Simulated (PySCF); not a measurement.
# C2H6Se: NMR shieldings, spin-spin couplings, relativistic core levels

What do calculations give for the NMR shieldings, spin-spin couplings, relativistic core levels of C2H6Se (`C[Se]C`)?

Programs: PySCF 2.14.0, with routines of our own; each step states its level. All values are computed. Atoms count from 0.

### 1 The system as given

9 atoms, charge 0, multiplicity 1; geometry from: GFN2-xTB.

### 2 Geometry optimisation at PBE0-D3(BJ)/def2-SVP

The job: settings as JSON, then the geometry in Å.

```
{"job": {"xc": "PBE0", "basis": "def2-SVP", "d3": "d3bj", "grid": 1, "maxiter": 30, "shake": 0.01, "kind": "geom"}, "charge": 0, "multiplicity": 1}
C      1.393720     0.375040     0.350790
Se     0.082240     0.590430    -1.112080
C     -1.390080    -0.396100    -0.276720
H      1.605100    -0.653670     0.507230
H      2.283670     0.901490     0.039060
H      0.963140     0.861860     1.243900
H     -1.036610    -1.416350    -0.076480
H     -2.194420    -0.385620    -0.961780
H     -1.648950     0.105760     0.679580
```

The run is started by

```sh
$ OMP_NUM_THREADS=1 python heavy_run.py task.json out
```

The driver reads the jobs from task.json and runs them one after another.

The program printed:

```text
step   0  E = -2480.63534775  max force = 0.035022
step   1  E = -2480.63839772  max force = 0.010460
step   2  E = -2480.63888298  max force = 0.002522
step   3  E = -2480.63895451  max force = 0.001012
step   4  E = -2480.63899040  max force = 0.000976
step   5  E = -2480.63902204  max force = 0.001119
step   6  E = -2480.63902692  max force = 0.000515
step   7  E = -2480.63902748  max force = 0.000053
optimisation converged
```

Run time: 15 s. Hardware: 1 thread of Intel Xeon Gold 6455B, shared host; peak memory 0.39 GiB.

The steps of the relaxation:

| step | energy from step 0 (eV) | largest force component (eV/Å) |
| --- | --- | --- |
| 0 | 0.0000 | 1.8009 |
| 1 | -0.0830 | 0.5379 |
| 2 | -0.0962 | 0.1297 |
| 3 | -0.0981 | 0.0520 |
| 4 | -0.0991 | 0.0502 |
| 5 | -0.1000 | 0.0575 |
| 6 | -0.1001 | 0.0265 |
| 7 | -0.1001 | 0.0027 |

Distances of close pairs at the start and the end, largest changes first:

| bond | before (Å) | after (Å) | change (Å) |
| --- | --- | --- | --- |
| C2–H7 | 1.057 | 1.099 | +0.042 |
| C0–H3 | 1.062 | 1.099 | +0.037 |
| C0–Se1 | 1.976 | 1.940 | -0.036 |
| Se1–C2 | 1.959 | 1.940 | -0.019 |
| C0–H4 | 1.080 | 1.099 | +0.019 |
| C2–H8 | 1.111 | 1.099 | -0.012 |
| C0–H5 | 1.105 | 1.099 | -0.005 |
| C2–H6 | 1.098 | 1.099 | +0.001 |

The end geometry stands in the next job.

| at the end point | value |
| --- | --- |
| point group (found at 0.08 Å tolerance) | C2v |
| rotational constants (GHz, main isotopes) | 11.432, 6.871, 4.544 |
| dipole moment (D) | 1.45 |

### 3 NMR shieldings: PBE0/pcJ-1 Se:dyall-v2z, spin–orbit

The job: settings as JSON, then the geometry in Å.

```
{"job": {"kind": "hnmr", "xc": "PBE0", "basis": {"default": "pcJ-1", "Se": "dyall-v2z"}, "rel": "so"}, "charge": 0, "multiplicity": 1}
C      1.203069     0.594391     0.611068
Se     0.206224     0.659899    -1.052210
C     -1.187987    -0.588637    -0.540476
H      1.573625    -0.422091     0.804830
H      2.060524     1.272383     0.501595
H      0.582763     0.936145     1.451569
H     -0.763437    -1.576954    -0.314775
H     -1.870739    -0.680387    -1.396298
H     -1.749921    -0.212846     0.326079
```

Method: PBE0/pcJ-1 Se:dyall-v2z GIAO NMR shielding, X2C with spin-orbit coupling, screened-nuclear two-electron part, Gaussian nuclei, gas phase.

The program printed:

```text
spin-free SCF
coarse grid: 32528 points
cycle   1  E = -2509.3726642775  dE = -1.015e-01  |g| = 2.996e-01  |ddm| = 2.265e+00
cycle   2  E = -2509.3756760145  dE = -3.012e-03  |g| = 2.238e-01  |ddm| = 4.214e-01
cycle   3  E = -2509.3866957106  dE = -1.102e-02  |g| = 6.979e-02  |ddm| = 1.941e-01
cycle   4  E = -2509.3878410296  dE = -1.145e-03  |g| = 1.970e-02  |ddm| = 7.464e-02
cycle   5  E = -2509.3879495574  dE = -1.085e-04  |g| = 7.414e-03  |ddm| = 2.724e-02
cycle   6  E = -2509.3879524452  dE = -2.888e-06  |g| = 5.081e-04  |ddm| = 2.595e-03
final grid: 67728 points
cycle   7  E = -2509.3880543930  dE = -1.727e-07  |g| = 7.554e-04  |ddm| = 1.721e-03
cycle   8  E = -2509.3880543421  dE =  5.085e-08  |g| = 6.932e-04  |ddm| = 1.029e-03
cycle   9  E = -2509.3880544560  dE = -1.139e-07  |g| = 2.153e-04  |ddm| = 7.127e-04
cycle  10  E = -2509.3880544639  dE = -7.872e-09  |g| = 4.651e-05  |ddm| = 1.142e-04
converged SCF energy = -2509.3880544639
two-component SCF
cycle   1  E = -2509.3327185556  dE = -2.509e+03  |FDS-SDF| = 1.945e+01
cycle   2  E = -2509.4522956539  dE = -1.196e-01  |FDS-SDF| = 8.763e-02
cycle   3  E = -2509.4524105186  dE = -1.149e-04  |FDS-SDF| = 3.746e-03
cycle   4  E = -2509.4524195484  dE = -9.030e-06  |FDS-SDF| = 1.842e-03
cycle   5  E = -2509.4524208084  dE = -1.260e-06  |FDS-SDF| = 9.723e-04
cycle   6  E = -2509.4524214060  dE = -5.976e-07  |FDS-SDF| = 1.564e-04
cycle   7  E = -2509.4524214349  dE = -2.886e-08  |FDS-SDF| = 8.081e-05
converged, E = -2509.4524214349

Field gradients (au) and densities at the nuclei (bohr^-3)
atom        Vxx        Vyy        Vzz        centre      nuclear mean
  0 C     -0.0997    -0.1141     0.2137        125.763        125.761
  1 Se     1.8622     5.1953    -7.0575      36603.507      36555.259
  2 C     -0.0996    -0.1142     0.2138        125.763        125.761
  3 H     -0.1398    -0.1461     0.2859          0.471          0.471
  4 H     -0.1378    -0.1495     0.2873          0.469          0.469
  5 H     -0.1398    -0.1461     0.2859          0.471          0.471
  6 H     -0.1398    -0.1461     0.2860          0.471          0.471
  7 H     -0.1378    -0.1495     0.2872          0.469          0.469
  8 H     -0.1399    -0.1461     0.2860          0.471          0.471
without picture change
  1 Se                          -7.2841                     58351.922

Core orbital energies (eV)
atom   shell        mean    spread
  1 Se 1s       -12550.528   0.000
  1 Se 2s        -1626.813   0.000
  1 Se 3s         -221.404   0.000
  1 Se 4s          -20.097   0.000
  1 Se 2p1/2     -1457.559   0.000
  1 Se 2p3/2     -1415.936   0.068
  1 Se 3p1/2      -163.133   0.000
  1 Se 3p3/2      -157.164   0.241
  1 Se 3d3/2       -56.747   0.286
  1 Se 3d5/2       -55.844   0.366

Shielding tensors (ppm)
atom      isotropic    diamagn.    paramagn.     s11        s22        s33       span
  0 C       179.18      248.65      -69.47     157.80     186.74     193.00      35.20
  1 Se     2044.55     2873.50     -828.95    1757.42    1904.48    2471.74     714.32
  2 C       179.18      248.68      -69.50     157.79     186.75     193.01      35.22
  3 H        29.40       29.54       -0.14      23.75      26.84      37.61      13.86
  4 H        29.66       28.95        0.71      24.18      26.09      38.71      14.54
  5 H        29.41       29.54       -0.14      23.77      26.85      37.61      13.85
  6 H        29.40       29.57       -0.17      23.76      26.84      37.61      13.85
  7 H        29.66       28.98        0.68      24.18      26.09      38.71      14.54
  8 H        29.40       29.57       -0.16      23.75      26.84      37.61      13.86
```

Run time: 37 s. Hardware: 1 thread of Intel Xeon Gold 6455B, shared host; peak memory 1.1 GiB.

Key values:

| quantity | value |
| --- | --- |
| energy from spin-orbit coupling | -0.0644 Eh |

### 4 Spin-spin couplings: PBE0/pcJ-1 Se:dyall-v2z, spin–orbit

Settings changed since step 3:

```diff
@@ -1,2 +1,2 @@
-{"job": {"kind": "hnmr", "xc": "PBE0", "basis": {"default": "pcJ-1", "Se": "dyall-v2z"}, "rel": "so"}, "charge": 0, "multiplicity": 1}
+{"job": {"kind": "hj", "xc": "PBE0", "basis": {"default": "pcJ-1", "Se": "dyall-v2z"}, "rel": "so", "atoms": [1]}, "charge": 0, "multiplicity": 1}
 C      1.203069     0.594391     0.611068
```

Level: PBE0/pcJ-1 Se:dyall-v2z indirect spin-spin coupling, X2C with spin-orbit coupling, screened-nuclear two-electron part, Gaussian nuclei, gas phase.

The program printed:

```text
spin-free SCF
coarse grid: 32528 points
cycle   1  E = -2509.3726642775  dE = -1.015e-01  |g| = 2.996e-01  |ddm| = 2.265e+00
cycle   2  E = -2509.3756760145  dE = -3.012e-03  |g| = 2.238e-01  |ddm| = 4.214e-01
cycle   3  E = -2509.3866957106  dE = -1.102e-02  |g| = 6.979e-02  |ddm| = 1.941e-01
cycle   4  E = -2509.3878410296  dE = -1.145e-03  |g| = 1.970e-02  |ddm| = 7.464e-02
cycle   5  E = -2509.3879495574  dE = -1.085e-04  |g| = 7.414e-03  |ddm| = 2.724e-02
cycle   6  E = -2509.3879524452  dE = -2.888e-06  |g| = 5.081e-04  |ddm| = 2.595e-03
final grid: 67728 points
cycle   7  E = -2509.3880543930  dE = -1.727e-07  |g| = 7.554e-04  |ddm| = 1.721e-03
cycle   8  E = -2509.3880543421  dE =  5.085e-08  |g| = 6.932e-04  |ddm| = 1.029e-03
cycle   9  E = -2509.3880544560  dE = -1.139e-07  |g| = 2.153e-04  |ddm| = 7.127e-04
cycle  10  E = -2509.3880544639  dE = -7.872e-09  |g| = 4.651e-05  |ddm| = 1.142e-04
converged SCF energy = -2509.3880544639
two-component SCF
cycle   1  E = -2509.3327185556  dE = -2.509e+03  |FDS-SDF| = 1.945e+01
cycle   2  E = -2509.4522956539  dE = -1.196e-01  |FDS-SDF| = 8.763e-02
cycle   3  E = -2509.4524105186  dE = -1.149e-04  |FDS-SDF| = 3.746e-03
cycle   4  E = -2509.4524195484  dE = -9.030e-06  |FDS-SDF| = 1.842e-03
cycle   5  E = -2509.4524208084  dE = -1.260e-06  |FDS-SDF| = 9.723e-04
cycle   6  E = -2509.4524214060  dE = -5.976e-07  |FDS-SDF| = 1.564e-04
cycle   7  E = -2509.4524214349  dE = -2.886e-08  |FDS-SDF| = 8.081e-05
converged, E = -2509.4524214349

Indirect spin-spin couplings
  i        j     bonds      J/Hz   K/1e19 T2/J   anisotropy/Hz
  1  77Se   0  13C    1      -90.21     -155.87       111.0
  1  77Se   2  13C    1      -90.22     -155.88       111.0
  1  77Se   3   1H    2        2.76        1.20       -23.6
  1  77Se   4   1H    2       43.21       18.78       -22.5
  1  77Se   5   1H    2        2.78        1.21       -23.5
  1  77Se   6   1H    2        2.77        1.20       -23.6
  1  77Se   7   1H    2       43.21       18.78       -22.5
  1  77Se   8   1H    2        2.77        1.20       -23.6
```

Wall time 30 s (1 thread of Intel Xeon Gold 6455B, shared host); peak memory 0.8 GiB.

From this job:

| quantity | value |
| --- | --- |
| energy from spin-orbit coupling | -0.0644 Eh |

### 5 Relativistic core levels: PBE0/pcJ-1 Se:dyall-v2z, spin–orbit

Settings changed since step 4:

```diff
@@ -1,2 +1,2 @@
-{"job": {"kind": "hj", "xc": "PBE0", "basis": {"default": "pcJ-1", "Se": "dyall-v2z"}, "rel": "so", "atoms": [1]}, "charge": 0, "multiplicity": 1}
+{"job": {"kind": "hxps", "xc": "PBE0", "basis": {"default": "pcJ-1", "Se": "dyall-v2z"}, "rel": "so", "holes": [[1, "3d"]]}, "charge": 0, "multiplicity": 1}
 C      1.203069     0.594391     0.611068
```

Level: PBE0/pcJ-1 Se:dyall-v2z core ionisation, delta-SCF with one localised hole, X2C with spin-orbit coupling, screened-nuclear two-electron part, Gaussian nuclei, gas phase.

The program printed:

```text
spin-free SCF
coarse grid: 32528 points
cycle   1  E = -2509.3726642775  dE = -1.015e-01  |g| = 2.996e-01  |ddm| = 2.265e+00
cycle   2  E = -2509.3756760145  dE = -3.012e-03  |g| = 2.238e-01  |ddm| = 4.214e-01
cycle   3  E = -2509.3866957106  dE = -1.102e-02  |g| = 6.979e-02  |ddm| = 1.941e-01
cycle   4  E = -2509.3878410296  dE = -1.145e-03  |g| = 1.970e-02  |ddm| = 7.464e-02
cycle   5  E = -2509.3879495574  dE = -1.085e-04  |g| = 7.414e-03  |ddm| = 2.724e-02
cycle   6  E = -2509.3879524452  dE = -2.888e-06  |g| = 5.081e-04  |ddm| = 2.595e-03
final grid: 67728 points
cycle   7  E = -2509.3880543930  dE = -1.727e-07  |g| = 7.554e-04  |ddm| = 1.721e-03
cycle   8  E = -2509.3880543421  dE =  5.085e-08  |g| = 6.932e-04  |ddm| = 1.029e-03
cycle   9  E = -2509.3880544560  dE = -1.139e-07  |g| = 2.153e-04  |ddm| = 7.127e-04
cycle  10  E = -2509.3880544639  dE = -7.872e-09  |g| = 4.651e-05  |ddm| = 1.142e-04
converged SCF energy = -2509.3880544639
two-component SCF
cycle   1  E = -2509.3327185556  dE = -2.509e+03  |FDS-SDF| = 1.945e+01
cycle   2  E = -2509.4522956539  dE = -1.196e-01  |FDS-SDF| = 8.763e-02
cycle   3  E = -2509.4524105186  dE = -1.149e-04  |FDS-SDF| = 3.746e-03
cycle   4  E = -2509.4524195484  dE = -9.030e-06  |FDS-SDF| = 1.842e-03
cycle   5  E = -2509.4524208084  dE = -1.260e-06  |FDS-SDF| = 9.723e-04
cycle   6  E = -2509.4524214060  dE = -5.976e-07  |FDS-SDF| = 1.564e-04
cycle   7  E = -2509.4524214349  dE = -2.886e-08  |FDS-SDF| = 8.081e-05
converged, E = -2509.4524214349

Field gradients (au) and densities at the nuclei (bohr^-3)
atom        Vxx        Vyy        Vzz        centre      nuclear mean
  0 C     -0.0997    -0.1141     0.2137        125.763        125.761
  1 Se     1.8622     5.1953    -7.0575      36603.507      36555.259
  2 C     -0.0996    -0.1142     0.2138        125.763        125.761
  3 H     -0.1398    -0.1461     0.2859          0.471          0.471
  4 H     -0.1378    -0.1495     0.2873          0.469          0.469
  5 H     -0.1398    -0.1461     0.2859          0.471          0.471
  6 H     -0.1398    -0.1461     0.2860          0.471          0.471
  7 H     -0.1378    -0.1495     0.2872          0.469          0.469
  8 H     -0.1399    -0.1461     0.2860          0.471          0.471
without picture change
  1 Se                          -7.2841                     58351.922

Core orbital energies (eV)
atom   shell        mean    spread
  1 Se 1s       -12550.528   0.000
  1 Se 2s        -1626.813   0.000
  1 Se 3s         -221.404   0.000
  1 Se 4s          -20.097   0.000
  1 Se 2p1/2     -1457.559   0.000
  1 Se 2p3/2     -1415.936   0.068
  1 Se 3p1/2      -163.133   0.000
  1 Se 3p3/2      -157.164   0.241
  1 Se 3d3/2       -56.747   0.286
  1 Se 3d5/2       -55.844   0.366

hole in 3d5/2 of atom 1
cycle   1  E = -2506.8660782577  dE = -2.507e+03  |FDS-SDF| = 2.079e+00
cycle   2  E = -2506.9256033759  dE = -5.953e-02  |FDS-SDF| = 2.227e+00
cycle   3  E = -2507.2099390987  dE = -2.843e-01  |FDS-SDF| = 1.254e-01
cycle   4  E = -2507.2114496460  dE = -1.511e-03  |FDS-SDF| = 5.364e-02
cycle   5  E = -2507.2121345017  dE = -6.849e-04  |FDS-SDF| = 7.549e-03
cycle   6  E = -2507.2121489722  dE = -1.447e-05  |FDS-SDF| = 1.292e-03
cycle   7  E = -2507.2121495886  dE = -6.164e-07  |FDS-SDF| = 3.627e-04
cycle   8  E = -2507.2121496871  dE = -9.853e-08  |FDS-SDF| = 1.940e-04
converged, E = -2507.2121496871

Core binding energies (eV)
atom   line    delta-SCF   -orbital   splitting
  1 Se 3d5/2      61.025      55.84     0.903
```

Run time: 22 s. Hardware: 1 thread of Intel Xeon Gold 6455B, shared host; peak memory 0.93 GiB.

In short:

| quantity | value |
| --- | --- |
| energy from spin-orbit coupling | -0.0644 Eh |

### 6 NMR shieldings: PBE0/pcJ-1 Se:dyall-v2z, non-relativistic

Settings changed since step 5:

```diff
@@ -1,2 +1,2 @@
-{"job": {"kind": "hxps", "xc": "PBE0", "basis": {"default": "pcJ-1", "Se": "dyall-v2z"}, "rel": "so", "holes": [[1, "3d"]]}, "charge": 0, "multiplicity": 1}
+{"job": {"kind": "hnmr", "xc": "PBE0", "basis": {"default": "pcJ-1", "Se": "dyall-v2z"}, "rel": "nr"}, "charge": 0, "multiplicity": 1}
 C      1.203069     0.594391     0.611068
```

Level: PBE0/pcJ-1 Se:dyall-v2z GIAO NMR shielding, non-relativistic, Gaussian nuclei, gas phase.

The program printed:

```text
non-relativistic SCF
coarse grid: 32528 points
cycle   1  E = -2480.9634431746  dE = -1.819e+01  |g| = 2.038e+00  |ddm| = 2.342e+00
cycle   2  E = -2480.9652954721  dE = -1.852e-03  |g| = 8.996e-01  |ddm| = 4.040e-01
cycle   3  E = -2480.9866596537  dE = -2.136e-02  |g| = 4.569e-01  |ddm| = 3.728e-01
cycle   4  E = -2481.0015699386  dE = -1.491e-02  |g| = 5.994e-02  |ddm| = 2.342e-01
cycle   5  E = -2481.0024481696  dE = -8.782e-04  |g| = 1.035e-02  |ddm| = 6.431e-02
cycle   6  E = -2481.0024707736  dE = -2.260e-05  |g| = 2.288e-03  |ddm| = 7.524e-03
cycle   7  E = -2481.0024718425  dE = -1.069e-06  |g| = 1.425e-04  |ddm| = 2.489e-03
final grid: 67728 points
cycle   8  E = -2481.0024416438  dE = -1.117e-07  |g| = 1.029e-04  |ddm| = 1.347e-03
cycle   9  E = -2481.0024416455  dE = -1.649e-09  |g| = 8.801e-05  |ddm| = 2.142e-04
converged SCF energy = -2481.0024416455
check of the scalar solution
cycle   1  E = -2481.0024416455  dE = -2.481e+03  |FDS-SDF| = 8.801e-05
cycle   2  E = -2481.0024416459  dE = -4.206e-10  |FDS-SDF| = 9.262e-05
cycle   3  E = -2481.0024416470  dE = -1.056e-09  |FDS-SDF| = 8.934e-06
converged, E = -2481.0024416470

Field gradients (au) and densities at the nuclei (bohr^-3)
atom        Vxx        Vyy        Vzz        centre      nuclear mean
  0 C     -0.0996    -0.1134     0.2131        125.188        125.186
  1 Se     1.6604     4.9806    -6.6410      26786.459      26766.084
  2 C     -0.0996    -0.1135     0.2131        125.188        125.186
  3 H     -0.1397    -0.1462     0.2859          0.471          0.471
  4 H     -0.1377    -0.1496     0.2873          0.469          0.469
  5 H     -0.1397    -0.1463     0.2860          0.471          0.471
  6 H     -0.1397    -0.1463     0.2860          0.471          0.471
  7 H     -0.1377    -0.1495     0.2872          0.469          0.469
  8 H     -0.1398    -0.1463     0.2860          0.471          0.471

Core orbital energies (eV)
atom   shell        mean    spread
  1 Se 1s       -12359.257   0.000
  1 Se 2s        -1582.653   0.000
  1 Se 3s         -214.114   0.000
  1 Se 4s          -19.712   0.000
  1 Se 2p        -1419.596   0.113
  1 Se 3p         -157.580   0.394
  1 Se 3d          -57.584   0.392

Shielding tensors (ppm)
atom      isotropic    diamagn.    paramagn.     s11        s22        s33       span
  0 C       168.87      249.65      -80.78     152.32     166.66     187.63      35.31
  1 Se     1783.30     2998.31    -1215.01    1550.17    1555.17    2244.56     694.39
  2 C       168.87      249.67      -80.79     152.31     166.67     187.64      35.33
  3 H        29.56       29.50        0.05      23.81      27.10      37.76      13.95
  4 H        29.88       28.95        0.93      24.29      26.45      38.88      14.59
  5 H        29.57       29.51        0.06      23.83      27.11      37.76      13.93
  6 H        29.56       29.53        0.03      23.82      27.10      37.76      13.94
  7 H        29.87       28.97        0.90      24.29      26.45      38.88      14.59
  8 H        29.56       29.53        0.03      23.82      27.11      37.76      13.95
```

Wall time 13 s (1 thread of Intel Xeon Gold 6455B, shared host); peak memory 0.93 GiB.

### 7 Spin-spin couplings: PBE0/pcJ-1 Se:dyall-v2z, non-relativistic

Settings changed since step 6:

```diff
@@ -1,2 +1,2 @@
-{"job": {"kind": "hnmr", "xc": "PBE0", "basis": {"default": "pcJ-1", "Se": "dyall-v2z"}, "rel": "nr"}, "charge": 0, "multiplicity": 1}
+{"job": {"kind": "hj", "xc": "PBE0", "basis": {"default": "pcJ-1", "Se": "dyall-v2z"}, "rel": "nr", "atoms": [1]}, "charge": 0, "multiplicity": 1}
 C      1.203069     0.594391     0.611068
```

Method: PBE0/pcJ-1 Se:dyall-v2z indirect spin-spin coupling, non-relativistic, Gaussian nuclei, gas phase.

The program printed:

```text
non-relativistic SCF
coarse grid: 32528 points
cycle   1  E = -2480.9634431746  dE = -1.819e+01  |g| = 2.038e+00  |ddm| = 2.342e+00
cycle   2  E = -2480.9652954721  dE = -1.852e-03  |g| = 8.996e-01  |ddm| = 4.040e-01
cycle   3  E = -2480.9866596537  dE = -2.136e-02  |g| = 4.569e-01  |ddm| = 3.728e-01
cycle   4  E = -2481.0015699386  dE = -1.491e-02  |g| = 5.994e-02  |ddm| = 2.342e-01
cycle   5  E = -2481.0024481696  dE = -8.782e-04  |g| = 1.035e-02  |ddm| = 6.431e-02
cycle   6  E = -2481.0024707736  dE = -2.260e-05  |g| = 2.288e-03  |ddm| = 7.524e-03
cycle   7  E = -2481.0024718425  dE = -1.069e-06  |g| = 1.425e-04  |ddm| = 2.489e-03
final grid: 67728 points
cycle   8  E = -2481.0024416438  dE = -1.117e-07  |g| = 1.029e-04  |ddm| = 1.347e-03
cycle   9  E = -2481.0024416455  dE = -1.649e-09  |g| = 8.801e-05  |ddm| = 2.142e-04
converged SCF energy = -2481.0024416455
two-component SCF
cycle   1  E = -2481.0024416455  dE = -2.481e+03  |FDS-SDF| = 8.801e-05
cycle   2  E = -2481.0024416459  dE = -4.306e-10  |FDS-SDF| = 9.262e-05
cycle   3  E = -2481.0024416470  dE = -1.057e-09  |FDS-SDF| = 8.934e-06
converged, E = -2481.0024416470

Indirect spin-spin couplings
  i        j     bonds      J/Hz   K/1e19 T2/J   anisotropy/Hz
  1  77Se   0  13C    1      -77.28     -133.52       117.8
  1  77Se   2  13C    1      -77.28     -133.52       117.8
  1  77Se   3   1H    2        2.80        1.22       -20.5
  1  77Se   4   1H    2       37.23       16.18       -22.1
  1  77Se   5   1H    2        2.81        1.22       -20.4
  1  77Se   6   1H    2        2.80        1.22       -20.4
  1  77Se   7   1H    2       37.23       16.18       -22.1
  1  77Se   8   1H    2        2.80        1.22       -20.4
```

Run time: 20 s. Hardware: 1 thread of Intel Xeon Gold 6455B, shared host; peak memory 0.74 GiB.

[end of part 1 of 2]
